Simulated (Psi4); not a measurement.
**HF/def2-QZVPP (core potential, sweep point 6) run of TlF (SMILES [F][Tl])**

What is the vertical electron affinity of TlF at HF/def2-QZVPP (core potential, sweep point 6)? Input form: a Python script.

Program for the calculation: Psi4 1.11.

## 1. The molecule

The species is TlF (2 atoms), meant as a singlet with charge 0. As SMILES, `[F][Tl]`. Geometry: the measured bond length.

Bond lengths: F1–Tl2 2.084 Å.

## 2. The energy at HF/def2-QZVPP (core potential, sweep point 6)

Contents of calc.py:

```python
import psi4

psi4.set_memory(1600000000)
psi4.set_num_threads(1)
psi4.core.set_output_file('ftl.out', False)

mol = psi4.geometry("""
0 1
F      0.000000     0.000000     0.000000
Tl     0.000000     0.000000     2.084438
symmetry c1
""")

psi4.set_options({
    'basis': 'def2-QZVPP',
    'reference': 'rhf',
    'puream': True,
    'scf_type': 'pk',
})

e, wfn = psi4.energy('hf', molecule=mol, return_wfn=True)
print('E =', round(e, 9))
for k, v in sorted(psi4.core.scalar_variables().items()):
    print(f'{k:45s} {v:18.10f}')
```

Command:

```
$ python calc.py
```

ftl.out (excerpt; [...] marks lines left out):

```text
[...]
    !!!  WARNING: ECP capability is in beta. Please check occupations closely.  !!!
[...]
  Running in c1 symmetry.
[...]
  Nuclear repulsion =   47.981514833557057
[...]
  Multiplicity = 1
[...]
  Nalpha       = 15
  Nbeta        = 15
[...]
    Number of basis functions: 139
[...]
   @RHF iter   1:  -270.91998396551281   -1.40591e+00   4.20107e-03 ADIIS/DIIS
[...]
   @RHF iter   8:  -271.04937281233367   -6.56694e-08   7.40446e-07 DIIS
[...]
    Orbital Energies [Eh]
    ---------------------
    Doubly Occupied:
       1A    -26.155840     2A     -5.654535     3A     -3.482795
       4A     -3.482795     5A     -3.475353     6A     -1.425386
       7A     -0.860085     8A     -0.860085     9A     -0.855230
      10A     -0.853403    11A     -0.853403    12A     -0.561664
      13A     -0.514059    14A     -0.514059    15A     -0.387646
[...]
  @RHF Final Energy:  -271.04937281233367
   => Energetics <=
    Nuclear Repulsion Energy =             47.9815148335570569
    One-Electron Energy =                -538.1889222349896045
    Two-Electron Energy =                 219.1580345890988610
    Total Energy =                       -271.0493728123336723
[...]
 Multipole Moments:
 ------------------------------------------------------------------------------------
     Multipole            Electronic (a.u.)      Nuclear  (a.u.)        Total (a.u.)
 ------------------------------------------------------------------------------------
 L = 1.  Multiply by 2.5417464519 to convert [e a0] to [Debye]
 Dipole X            :          0.0000023            0.0000000            0.0000023
 Dipole Y            :          0.0000000            0.0000000            0.0000000
 Dipole Z            :         27.1126463          -25.4273878            1.6852585
 Magnitude           :                                                    1.6852585
[...]
```

Standard output:

```text
E = -271.049372812
CURRENT ENERGY                                   -271.0493728123
CURRENT REFERENCE ENERGY                         -271.0493728123
DD SOLVATION ENERGY                                 0.0000000000
HF KINETIC ENERGY                                 156.1546325211
HF POTENTIAL ENERGY                              -427.2040053335
HF TOTAL ENERGY                                  -271.0493728123
HF VIRIAL RATIO                                     2.7357754198
NUCLEAR REPULSION ENERGY                           47.9815148336
ONE-ELECTRON ENERGY                              -538.1889222350
PCM POLARIZATION ENERGY                             0.0000000000
PE ENERGY                                           0.0000000000
SCF ITERATION ENERGY                             -271.0493728123
SCF ITERATIONS                                      8.0000000000
SCF TOTAL ENERGY                                 -271.0493728123
TWO-ELECTRON ENERGY                               219.1580345891
```

Wall time 14 s (1 thread of Intel Xeon 6975P-C (Granite Rapids), shared host); peak memory 0.96 GiB.

## 3. The doublet anion

Contents of job.py:

```python
import psi4

psi4.set_memory(1600000000)
psi4.set_num_threads(1)
psi4.core.set_output_file('psi4.out', False)

geom = psi4.geometry("""
-1 2
F      0.000000     0.000000     0.000000
Tl     0.000000     0.000000     2.084438
symmetry c1
""")

options = {'reference': 'uhf', 'puream': True, 'scf_type': 'pk', 'maxiter': 150}
psi4.set_options(options)

result = psi4.energy("scf/def2-QZVPP")
print('E =', round(result, 9))
```

Command:

```
$ python job.py
```

psi4.out (excerpt; [...] marks lines left out):

```text
[...]
    !!!  WARNING: ECP capability is in beta. Please check occupations closely.  !!!
[...]
  Running in c1 symmetry.
[...]
  Nuclear repulsion =   47.981514833557057
[...]
  Multiplicity = 2
[...]
  Nalpha       = 16
  Nbeta        = 15
[...]
    Number of basis functions: 139
[...]
   @UHF iter   1:  -270.84048843603074   -1.32641e+00   4.62556e-03 ADIIS/DIIS
[...]
   @UHF iter  10:  -271.03812939119666   -2.53528e-07   7.18178e-07 DIIS
[...]
   @S^2 Observed:                7.601847714E-01
[...]
    Orbital Energies [Eh]
    ---------------------
    Alpha Occupied:
       1A    -25.982321     2A     -5.446162     3A     -3.274985
       4A     -3.272139     5A     -3.268546     6A     -1.255265
       7A     -0.653164     8A     -0.649678     9A     -0.648864
      10A     -0.647999    11A     -0.644207    12A     -0.385943
      13A     -0.351564    14A     -0.343365    15A     -0.209321
      16A      0.004317
    Alpha Virtual:
      17A      0.154482    18A      0.174019    19A      0.219975
      20A      0.248653    21A      0.250526    22A      0.308404
      23A      0.316452    24A      0.317417    25A      0.342830
[...]
  @UHF Final Energy:  -271.03812939119666
   => Energetics <=
    Nuclear Repulsion Energy =             47.9815148335570569
    One-Electron Energy =                -544.0256157940425510
    Two-Electron Energy =                 225.0059715692888176
    Total Energy =                       -271.0381293911966623
  UHF NO Occupations:
  HONO-2 :   14  A 1.9999287
  HONO-1 :   15  A 1.9951030
[...]
 Multipole Moments:
 ------------------------------------------------------------------------------------
     Multipole            Electronic (a.u.)      Nuclear  (a.u.)        Total (a.u.)
 ------------------------------------------------------------------------------------
 L = 1.  Multiply by 2.5417464519 to convert [e a0] to [Debye]
 Dipole X            :         -0.0002162            0.0000000           -0.0002162
 Dipole Y            :         -0.0000019            0.0000000           -0.0000019
 Dipole Z            :         26.4590935          -25.4273878            1.0317057
 Magnitude           :                                                    1.0317057
[...]
```

On the terminal:

```text
E = -271.038129391
```

It took 14 s on 1 thread of Intel Xeon 6975P-C (Granite Rapids), shared host; peak memory 0.96 GiB.

## 4. Outcome

Level: HF/def2-QZVPP (core potential, sweep point 6).

| quantity | value |
| --- | --- |
| singlet TlF: total energy | -271.04937 Eh |
| singlet TlF: dipole moment | 4.28 D |
| singlet TlF: HOMO energy | -10.55 eV |
| singlet TlF: LUMO energy | 0.46 eV |
| singlet TlF: HOMO–LUMO gap | 11.01 eV |
| doublet anion: total energy | -271.03813 Eh |
| doublet anion: HOMO energy (highest over α and β) | 0.12 eV |
| doublet anion: LUMO energy (lowest over α and β) | 4.20 eV |
| doublet anion: ⟨S²⟩ | 0.760 |
| vertical electron affinity (to the doublet anion) | -0.306 eV |

The anion lies 0.31 eV (29.5 kJ/mol) above the neutral: the electron isn't bound at this level, and such a value depends on the basis. Without diffuse functions anions come out too high. Hartree–Fock misses the correlation that binds many anions. The HOMO (doublet anion) lies at positive energy, 0.12 eV: the electron is unbound at this level or held by a compact basis; values depend on the basis.
